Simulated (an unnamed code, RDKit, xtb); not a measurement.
**C4H4FNOS: ranking a sample of isomers**

Which of a sample of isomers of C4H4FNOS is the most stable in the gas at 298.15 K, and what are its properties? The sample is small against all isomers, and the most stable one of this formula need not be in it.

Plan: many cheap relaxations first (GFN2-xTB), then density-functional screening, relaxation at B3LYP-D3(BJ)/def2-SVP, vibrations (at GFN2-xTB) and a final energy. The numbers are computed, not measured.

## (1) Drawing up candidates

Isomers were taken from a list of plausible structures; this is a sample, not all of them. That gives 6 candidates.

```csv
label,SMILES,spin
c105,FCOc1nccs1,singlet
c165,C=C(C#N)[S@](=O)CF,singlet
c427,N#CCC(=S)OCF,singlet
c671,N#C[C@@H]1C[C@@H](F)[S@]1=O,singlet
c766,N#CCOC(=S)CF,singlet
c821,FCOc1ccns1,singlet
```

Candidates are built by distance geometry, with a force field where one applies, in up to four conformers (letters a to d).

## (2) Search with GFN2-xTB

All 19 starts are relaxed the same way. One of them, c821c (taken from a list of plausible isomers, embedded by distance geometry and MMFF94), in full:

start.xyz reads:

```xyz
12
c821c
C     -1.736994    -2.375016    -2.351366
C     -1.170151    -0.322681    -1.378481
C     -1.247757     0.751751    -0.529266
C     -0.247509     1.720086    -0.793323
F     -2.015962    -1.936925    -3.575926
N      0.633392     1.473104    -1.822059
O     -1.970132    -1.378513    -1.387977
S      0.143890     0.023887    -2.463474
H     -2.422074    -3.191935    -2.164089
H     -0.719848    -2.763570    -2.318633
H     -2.020361     0.874582     0.229892
H     -0.047668     2.654086    -0.286110
```

Run with:

```console
xtb start.xyz --gfn 2 --opt
```

What it wrote, cut to the lines that bear on the results:

```text
* xtb version 6.7.1
[...]
          :  # basis functions                  42          :
[...]
          :  # electrons                        44          :
[...]
          :  Hamiltonian                  GFN2-xTB          :
[...]
          :  net charge                          0          :
          :  unpaired electrons                  0          :
[...]
   *** convergence criteria satisfied after 12 iterations ***
[...]
   *** GEOMETRY OPTIMIZATION CONVERGED AFTER 10 ITERATIONS ***
[...]
   *** convergence criteria satisfied after 3 iterations ***
[...]
         ::                     SUMMARY                     ::
         :::::::::::::::::::::::::::::::::::::::::::::::::::::
         :: total energy             -25.554290967172 Eh    ::
         :: gradient norm              0.000548066235 Eh/a0 ::
         :: HOMO-LUMO gap              3.876755435291 eV    ::
         ::.................................................::
         :: SCC energy               -25.778980734882 Eh    ::
         :: -> isotropic ES            0.035771873539 Eh    ::
         :: -> anisotropic ES          0.000983562408 Eh    ::
         :: -> anisotropic XC          0.002461337647 Eh    ::
         :: -> dispersion             -0.009530831676 Eh    ::
         :: repulsion energy           0.224689767710 Eh    ::
         :: add. restraining           0.000000000000 Eh    ::
         :: total charge               0.000000000000 e     ::
         :::::::::::::::::::::::::::::::::::::::::::::::::::::
[...]
        22        2.0000           -0.4102500             -11.1635 (HOMO)
        23                         -0.2677819              -7.2867 (LUMO)
[...]
     #   Z          covCN         q      C6AA      α(0)
     1   6          3.520     0.245    17.926     6.241
     2   6          2.925     0.148    24.779     8.163
     3   6          3.115    -0.084    29.919     8.960
     4   6          3.263     0.050    25.714     8.188
     5   9          0.783    -0.238    11.632     4.029
     6   7          1.850    -0.225    26.754     7.666
     7   8          1.710    -0.247    18.090     5.743
     8  16          2.468     0.097   137.135    19.710
     9   1          0.924     0.081     1.967     2.193
    10   1          0.923     0.058     2.227     2.334
    11   1          0.926     0.059     2.211     2.325
    12   1          0.926     0.055     2.260     2.351
[...]
     #   Z sym  total        # sym  WBO       # sym  WBO       # sym  WBO
 ---------------------------------------------------------------------------
     1   6      3.884 --     7      1.009     9      0.958    10      0.953
                             5      0.936
     2   6      3.908 --     3      1.505     8      1.192     7      1.052
                             6      0.115
     3   6      3.974 --     2      1.505     4      1.307    11      0.963
     4   6      3.980 --     6      1.566     3      1.307    12      0.958
                             8      0.126
     5   9      1.022 --     1      0.936
     6   7      3.083 --     4      1.566     8      1.317     2      0.115
     7   8      2.275 --     2      1.052     1      1.009
     8  16      2.832 --     6      1.317     2      1.192     4      0.126
     9   1      0.993 --     1      0.958
    10   1      0.997 --     1      0.953
[...]
molecular dipole:
                 x           y           z       tot (Debye)
 q only:        0.028      -0.627       0.512
   full:       -0.277      -0.738       0.816       2.883
molecular quadrupole (traceless):
[...]
          | TOTAL ENERGY              -25.554290967172 Eh   |
          | GRADIENT NORM               0.000548066235 Eh/α |
          | HOMO-LUMO GAP               3.876755435291 eV   |
           -------------------------------------------------
[...]
```

## (3) Distinct minima at GFN2-xTB

19 of the 19 relaxations converged. 19 distinct structures remain:

| label | start | SMILES after | spin | energy (kcal/mol) |
| --- | --- | --- | --- | --- |
| c105b | drawn | FCOc1nccs1 | singlet | 0.0 |
| c105a | drawn | FCOc1nccs1 | singlet | 2.2 |
| c105d | drawn | FCOc1nccs1 | singlet | 2.3 |
| c105c | drawn | FCOc1nccs1 | singlet | 5.3 |
| c821c | drawn | FCOc1ccns1 | singlet | 7.0 |
| c821a | drawn | FCOc1ccns1 | singlet | 7.6 |
| c821b | drawn | FCOc1ccns1 | singlet | 11.3 |
| c427b | drawn | N#CCC(=S)OCF | singlet | 33.2 |
| c427c | drawn | N#CCC(=S)OCF | singlet | 35.2 |
| c427a | drawn | N#CCC(=S)OCF | singlet | 38.0 |
| c766c | drawn | N#CCOC(=S)CF | singlet | 40.3 |
| c766d | drawn | N#CCOC(=S)CF | singlet | 41.2 |
| c671b | drawn | N#C[C@@H]1C[C@@H](F)[S@]1=O | singlet | 45.4 |
| c766a | drawn | N#CCOC(=S)CF | singlet | 45.6 |
| c766b | drawn | N#CCOC(=S)CF | singlet | 45.7 |
| c671a | drawn | N#C[C@@H]1C[C@@H](F)[S@]1=O | singlet | 45.7 |
| c165a | drawn | C=C(C#N)[S@](=O)CF | singlet | 65.9 |
| c165b | drawn | C=C(C#N)[S@](=O)CF | singlet | 66.0 |
| c165c | drawn | C=C(C#N)[S@](=O)CF | singlet | 69.8 |

## (4) Single points on the low minima

A choice of the minima (the low ones first, few conformers of a pattern, up to a cap) and the lowest that fell apart get a single point at r2SCAN-D4/def2-SVP on the tight-binding geometry, and one at HF/STO-3G for comparison. The lowest singlets are also tried as triplets at the same geometry (label ending in t). Within 30 kcal/mol but not screened, among others: c105d, c105c, c821b. The first, c105b:

input.yaml reads:

```yaml
crystal:
  periodic: [false, false, false]
  atoms:
    - {symbol: C, position_ang: [-0.135689, -3.501740, -0.453788]}
    - {symbol: C, position_ang: [-0.028935, -1.186417, -0.524411]}
    - {symbol: C, position_ang: [0.047270, 0.269191, 1.093096]}
    - {symbol: C, position_ang: [-0.018760, 1.142621, 0.062694]}
    - {symbol: F, position_ang: [-1.427496, -3.697497, -0.062745]}
    - {symbol: N, position_ang: [0.043415, -1.045628, 0.746358]}
    - {symbol: O, position_ang: [-0.031056, -2.343253, -1.207057]}
    - {symbol: S, position_ang: [-0.096635, 0.298694, -1.445461]}
    - {symbol: H, position_ang: [0.139407, -4.336079, -1.107739]}
    - {symbol: H, position_ang: [0.472241, -3.455722, 0.459983]}
    - {symbol: H, position_ang: [0.103158, 0.519867, 2.135618]}
    - {symbol: H, position_ang: [-0.028585, 2.212157, 0.086665]}
basis:
  gaussian: {orbitals: def2-SVP}
hamiltonian: {xc: {name: r2SCAN}, dispersion: d4}
scf: {lower_state_search: off}
```

Run with:

```console
dft run input.yaml --threads 4 --pin off --max-ram 7830MiB --events-out events.jsonl --progress --plain --runs-dir runs
```

What it wrote, cut to the lines that bear on the results:

```text
Warning: RAYON_NUM_THREADS=4 ignored (pool sized by the plan → 4); use --threads N
Functional definition: r2SCAN
  name "r2SCAN"
[...]
1532 factors; their error is unknown
[...]
mean field -21284.30509944 eV, -782.1837853843 hartree, gradient 5.7e-6 eV, S^2 0.000000; 0 other end points of the search recorded, 0 dependent functions left out
reference -21284.30510831 eV, -782.1837857101 hartree; 34, 34 occupied and 102, 102 virtual orbitals, 1532 factors
Total energy: -21284.39105611 eV, -782.1869442337 hartree
Checks for a lower state left out: stability, starts, cluster_reference, orbital_swaps, neighbouring_geometries, increment
```

Wall time 1.6 s (4 threads of Arm Neoverse V2, shared host); peak memory 0.19 GiB.

Relative energies in kcal/mol, each column from its lowest structure that stays in one piece:

```csv
label,SMILES,spin,GFN2-xTB,HF/STO-3G,r2SCAN-D4/def2-SVP
c105b,FCOc1nccs1,singlet,0.0,0.0,0.0
c105a,FCOc1nccs1,singlet,2.2,0.5,1.1
c821a,FCOc1ccns1,singlet,7.6,10.0,11.3
c821c,FCOc1ccns1,singlet,7.0,13.0,12.1
c105bt,FCOc1nccs1,triplet,–,–,85.9
c821at,FCOc1ccns1,triplet,–,–,103.1
```

## (5) Relaxing the best candidates

3 candidates are relaxed at B3LYP-D3(BJ)/def2-SVP (chosen among the lowest in one piece, one conformer a pattern, with other spins of them). The first, c105b:

input.yaml: that of step 4 with these lines changed.

```diff
@@ -17,3 +17,4 @@
   gaussian: {orbitals: def2-SVP}
-hamiltonian: {xc: {name: r2SCAN}, dispersion: d4}
+relax: {f_tol: 0.006}
+hamiltonian: {xc: {name: B3LYP}, dispersion: d3bj}
 scf: {lower_state_search: off}
```

Run with:

```console
dft run input.yaml --threads 4 --pin off --max-ram 7830MiB --events-out events.jsonl --progress --plain --runs-dir runs
```

What it wrote:

```text
Warning: RAYON_NUM_THREADS=4 ignored (pool sized by the plan → 4); use --threads N
The last accepted step is kept in runs//last_step.txt (removed where the run ends without a failure and the disk answers)
Functional definition: B3LYP
  name "B3LYP"
  parameter a0 = 0.2
  parameter ax = 0.72
  parameter ac = 0.81
  exchange = (1 - a0 - ax)*slater_x + ax*b88_x + a0*exact_x
  correlation = (1 - ac)*vwn_rpa_c + ac*lyp_c
these checks for a lower state are left out or cut short: stability, starts, cluster_reference, orbital_swaps, neighbouring_geometries, increment
1505 factors; integrals over basis functions are off by at most 4.2e-4 eV
mean field evaluation 1: about -21281.2324 eV, gradient 6.4e1 eV
mean field evaluation 2: about -21253.3071 eV, gradient 1.2e2 eV
mean field evaluation 4: about -21290.3245 eV, gradient 1.2e1 eV
mean field evaluation 8: about -21290.6687 eV, gradient 3.8e-1 eV
mean field evaluation 16: about -21290.6690 eV, gradient 8.5e-5 eV
mean field -21290.66902134 eV, -782.4176552006 hartree, gradient 4.8e-6 eV, S^2 0.000000; 0 other end points of the search recorded, 0 dependent functions left out
the calculation of the forces begins
reference -21290.66925448 eV, -782.4176637682 hartree; 34, 34 occupied and 102, 102 virtual orbitals, 1505 factors
relax step   1: F+E_penalty+E_count = -21291.21805011 eV  Δ(F+E_penalty+E_count) = +0.000e0 eV  max|allowed force component| = 8.420e-1 eV/Å  Δτ_max = 0.0000 Å  (18 SCF iters, accepted)
these checks for a lower state are left out or cut short: stability, starts, cluster_reference, orbital_swaps, neighbouring_geometries, increment
1505 factors; integrals over basis functions are off by at most 4.5e-4 eV
mean field -21290.71149821 eV, -782.4192161968 hartree, gradient 9.5e-7 eV, S^2 0.000000; 0 other end points of the search recorded, 0 dependent functions left out
the calculation of the forces begins
reference -21290.71173306 eV, -782.4192248271 hartree; 34, 34 occupied and 102, 102 virtual orbitals, 1505 factors
relax step   2: F+E_penalty+E_count = -21291.26034212 eV  Δ(F+E_penalty+E_count) = -4.229e-2 eV  max|allowed force component| = 3.182e-1 eV/Å  Δτ_max = 0.0287 Å  (23 SCF iters, accepted)
these checks for a lower state are left out or cut short: stability, starts, cluster_reference, orbital_swaps, neighbouring_geometries, increment
1505 factors; integrals over basis functions are off by at most 4.6e-4 eV
mean field evaluation 32: about -21290.7171 eV, gradient 8.0e-5 eV
mean field -21290.71712511 eV, -782.4194229814 hartree, gradient 9.7e-7 eV, S^2 0.000000; 0 other end points of the search recorded, 0 dependent functions left out
the calculation of the forces begins
reference -21290.71736045 eV, -782.4194316300 hartree; 34, 34 occupied and 102, 102 virtual orbitals, 1505 factors
relax step   3: F+E_penalty+E_count = -21291.26572337 eV  Δ(F+E_penalty+E_count) = -5.381e-3 eV  max|allowed force component| = 1.132e-1 eV/Å  Δτ_max = 0.0177 Å  (22 SCF iters, accepted)
[... 5 lines left out ...]
relax step   4: F+E_penalty+E_count = -21291.26669863 eV  Δ(F+E_penalty+E_count) = -9.753e-4 eV  max|allowed force component| = 8.177e-2 eV/Å  Δτ_max = 0.0184 Å  (22 SCF iters, accepted)
[... 5 lines left out ...]
relax step   5: F+E_penalty+E_count = -21291.26735004 eV  Δ(F+E_penalty+E_count) = -6.514e-4 eV  max|allowed force component| = 3.017e-2 eV/Å  Δτ_max = 0.0070 Å  (15 SCF iters, accepted)
[... 5 lines left out ...]
relax step   6: F+E_penalty+E_count = -21291.26743320 eV  Δ(F+E_penalty+E_count) = -8.316e-5 eV  max|allowed force component| = 1.096e-2 eV/Å  Δτ_max = 0.0028 Å  (14 SCF iters, accepted)
[... 5 lines left out ...]
relax step   7: F+E_penalty+E_count = -21291.26746301 eV  Δ(F+E_penalty+E_count) = -2.981e-5 eV  max|allowed force component| = 1.818e-2 eV/Å  Δτ_max = 0.0123 Å  (23 SCF iters, accepted)
[... 6 lines left out ...]
relax step   8: F+E_penalty+E_count = -21291.26752830 eV  Δ(F+E_penalty+E_count) = -6.529e-5 eV  max|allowed force component| = 6.117e-3 eV/Å  Δτ_max = 0.0022 Å  (14 SCF iters, accepted)
[... 5 lines left out ...]
relax step   9: F+E_penalty+E_count = -21291.26754402 eV  Δ(F+E_penalty+E_count) = -1.572e-5 eV  max|allowed force component| = 7.636e-3 eV/Å  Δτ_max = 0.0042 Å  (14 SCF iters, accepted)
these checks for a lower state are left out or cut short: stability, starts, cluster_reference, orbital_swaps, neighbouring_geometries, increment
1505 factors; integrals over basis functions are off by at most 4.6e-4 eV
mean field -21290.71905681 eV, -782.4194939701 hartree, gradient 1.9e-6 eV, S^2 0.000000; 0 other end points of the search recorded, 0 dependent functions left out
the calculation of the forces begins
reference -21290.71929179 eV, -782.4195026054 hartree; 34, 34 occupied and 102, 102 virtual orbitals, 1505 factors
relax step  10: F+E_penalty+E_count = -21291.26754642 eV  Δ(F+E_penalty+E_count) = -2.400e-6 eV  max|allowed force component| = 3.493e-3 eV/Å  Δτ_max = 0.0014 Å  (14 SCF iters, accepted)
Total energy: -21291.26778140 eV, -782.4396592268 hartree
Atom 0 at    -0.149289    -3.530153    -0.449504 Å, force     0.000143    -0.000301    -0.000826 eV/Å
Atom 1 at    -0.042176    -1.190254    -0.526479 Å, force     0.000363     0.001760    -0.001192 eV/Å
Atom 2 at     0.050364     0.277444     1.099873 Å, force     0.000353    -0.000194    -0.000458 eV/Å
Atom 3 at    -0.006396     1.162282     0.061358 Å, force    -0.000100     0.000481    -0.000370 eV/Å
Atom 4 at    -1.437968    -3.755066    -0.074532 Å, force     0.000809     0.000644    -0.000522 eV/Å
Atom 5 at     0.028267    -1.056094     0.756701 Å, force    -0.000546    -0.001752     0.000581 eV/Å
Atom 6 at    -0.062949    -2.350624    -1.206003 Å, force    -0.000630    -0.002826     0.003493 eV/Å
Atom 7 at    -0.096315     0.297086    -1.450789 Å, force    -0.000058     0.000790    -0.000391 eV/Å
Atom 8 at     0.178332    -4.335360    -1.123348 Å, force    -0.000326     0.001332     0.000163 eV/Å
Atom 9 at     0.473199    -3.451442     0.454113 Å, force     0.000063     0.000146    -0.000337 eV/Å
Atom 10 at     0.108105     0.558481     2.152478 Å, force    -0.000157    -0.000399    -0.000419 eV/Å
Atom 11 at    -0.004839     2.249895     0.089345 Å, force     0.000086     0.000319     0.000279 eV/Å
Dipole moment:     0.276676     0.159932    -0.046151 e Å
Checks for a lower state left out: stability, starts, cluster_reference, orbital_swaps, neighbouring_geometries, increment
```

It took 18 s on 4 threads of Arm Neoverse V2, shared host; peak memory 0.36 GiB.

Energy change by step (eV): 0.0000, -0.0423, -0.0477, -0.0486, -0.0493, -0.0494, -0.0494, -0.0495, -0.0495, -0.0495.

After the run. Bond lengths: C3–C4 1.366 Å, C1–F5 1.361 Å, C2–N6 1.292 Å, C3–N6 1.377 Å, C1–O7 1.404 Å, C2–O7 1.345 Å, C2–S8 1.752 Å, C4–S8 1.744 Å, C1–H9 1.100 Å, C1–H10 1.100 Å, C3–H11 1.091 Å, C4–H12 1.088 Å. Some angles: C3–C4–S8 109.9°, C4–C3–N6 115.9°, F5–C1–O7 110.2°, C2–N6–C3 110.4°, N6–C2–O7 126.3°, N6–C2–S8 115.9°, O7–C2–S8 117.7°, C1–O7–C2 117.0°, C2–S8–C4 87.8°, C3–C4–H12 128.9°.

## (6) Ranking at B3LYP-D3(BJ)/def2-SVP

| label | spin | r2SCAN-D4/def2-SVP (kcal/mol) | B3LYP-D3(BJ)/def2-SVP, relaxed (kcal/mol) | time |
| --- | --- | --- | --- | --- |
| c105b | singlet | 0.0 | 0.0 | 18 s |
| c821a | singlet | 11.3 | 10.2 | 22 s |
| c105bt | triplet | 85.9 | 69.1 | 79 s |

c105b: Bond lengths: C3–C4 1.366 Å, C1–F5 1.361 Å, C2–N6 1.292 Å, C3–N6 1.377 Å, C1–O7 1.404 Å, C2–O7 1.345 Å, C2–S8 1.752 Å, C4–S8 1.744 Å, C1–H9 1.100 Å, C1–H10 1.100 Å, C3–H11 1.091 Å, C4–H12 1.088 Å. Some angles: C3–C4–S8 109.9°, C4–C3–N6 115.9°, F5–C1–O7 110.2°, C2–N6–C3 110.4°, N6–C2–O7 126.3°, N6–C2–S8 115.9°, O7–C2–S8 117.7°, C1–O7–C2 117.0°, C2–S8–C4 87.8°, C3–C4–H12 128.9°.

c821a: Bond lengths: C2–C3 1.377 Å, C3–C4 1.427 Å, C1–F5 1.367 Å, C4–N6 1.315 Å, C1–O7 1.393 Å, C2–O7 1.350 Å, C2–S8 1.740 Å, N6–S8 1.679 Å, C1–H9 1.105 Å, C1–H10 1.100 Å, C3–H11 1.088 Å, C4–H12 1.095 Å. Some angles: C2–C3–C4 109.2°, C3–C2–O7 130.7°, C3–C2–S8 109.8°, O7–C2–S8 119.5°, C3–C4–N6 117.8°, F5–C1–O7 111.2°, C4–N6–S8 109.4°, C1–O7–C2 117.3°, C2–S8–N6 93.8°, C2–C3–H11 124.9°.

c105bt: Bond lengths: C3–C4 1.442 Å, C1–F5 1.364 Å, C2–N6 1.396 Å, C3–N6 1.297 Å, C1–O7 1.408 Å, C2–O7 1.351 Å, C2–S8 1.912 Å, C4–S8 1.720 Å, C1–H9 1.100 Å, C1–H10 1.100 Å, C3–H11 1.096 Å, C4–H12 1.090 Å. Some angles: C3–C4–S8 111.7°, C4–C3–N6 118.2°, F5–C1–O7 110.1°, C2–N6–C3 112.1°, N6–C2–O7 118.0°, N6–C2–S8 110.3°, O7–C2–S8 113.9°, C1–O7–C2 119.0°, C2–S8–C4 87.0°, C3–C4–H12 125.4°.

## (7) Are they minima? Harmonic frequencies

The lowest few in one piece go on as finalists. In this search the thermal terms come from GFN2-xTB at its own nearest minimum. The first, c105b:

start.xyz reads:

```xyz
12
c105b
C     -0.149289    -3.530153    -0.449504
C     -0.042176    -1.190254    -0.526479
C      0.050364     0.277444     1.099873
C     -0.006396     1.162282     0.061358
F     -1.437968    -3.755066    -0.074532
N      0.028267    -1.056094     0.756701
O     -0.062949    -2.350624    -1.206003
S     -0.096315     0.297086    -1.450789
H      0.178332    -4.335360    -1.123348
H      0.473199    -3.451442     0.454113
H      0.108105     0.558481     2.152478
H     -0.004839     2.249895     0.089345
```

Run with:

```console
xtb start.xyz --gfn 2 --ohess tight
```

What it wrote, cut to the lines that bear on the results:

```text
* xtb version 6.7.1
[...]
          :  # basis functions                  42          :
[...]
          :  # electrons                        44          :
[...]
          :  Hamiltonian                  GFN2-xTB          :
[...]
          :  net charge                          0          :
          :  unpaired electrons                  0          :
[...]
   *** convergence criteria satisfied after 12 iterations ***
[...]
   *** GEOMETRY OPTIMIZATION CONVERGED AFTER 7 ITERATIONS ***
[...]
   *** convergence criteria satisfied after 3 iterations ***
[...]
         ::                     SUMMARY                     ::
         :::::::::::::::::::::::::::::::::::::::::::::::::::::
         :: total energy             -25.565398573884 Eh    ::
         :: gradient norm              0.000296160049 Eh/a0 ::
         :: HOMO-LUMO gap              3.851918757492 eV    ::
         ::.................................................::
         :: SCC energy               -25.794997072246 Eh    ::
         :: -> isotropic ES            0.038314347275 Eh    ::
         :: -> anisotropic ES         -0.000307167742 Eh    ::
         :: -> anisotropic XC          0.001557623254 Eh    ::
         :: -> dispersion             -0.009328038572 Eh    ::
         :: repulsion energy           0.229598498361 Eh    ::
         :: add. restraining           0.000000000000 Eh    ::
         :: total charge               0.000000000000 e     ::
         :::::::::::::::::::::::::::::::::::::::::::::::::::::
[...]
        22        2.0000           -0.4041223             -10.9967 (HOMO)
        23                         -0.2625670              -7.1448 (LUMO)
[...]
molecular dipole:
                 x           y           z       tot (Debye)
 q only:        0.653       0.181       0.041
   full:        0.753       0.229       0.048       2.004
molecular quadrupole (traceless):
[...]
          | TOTAL ENERGY              -25.565398573888 Eh   |
          | TOTAL ENTHALPY            -25.479668497006 Eh   |
          | TOTAL FREE ENERGY         -25.520600731639 Eh   |
          | GRADIENT NORM               0.000296385226 Eh/α |
[...]
```

## (8) Thermal terms of the finalists

As xtb prints them, at 298.15 K, with its own treatment of low modes:

```
 label                            SMILES     spin  lowest mode (cm⁻¹)  zero-point (kcal/mol)  G − E (kcal/mol)
 c105b                        FCOc1nccs1  singlet                  56                   48.6              28.1
 c821a                        FCOc1ccns1  singlet                  54                   48.6              28.2
c105bt  [F][CH2][O][C]1[N][CH][CH][S]1 ‡  triplet                  56                   46.4              25.3
```

‡ marks the bonded skeleton alone, with all bonds drawn single: no Lewis structure was assigned that passes a check against the bond lengths.

[end of part 1 of 2]
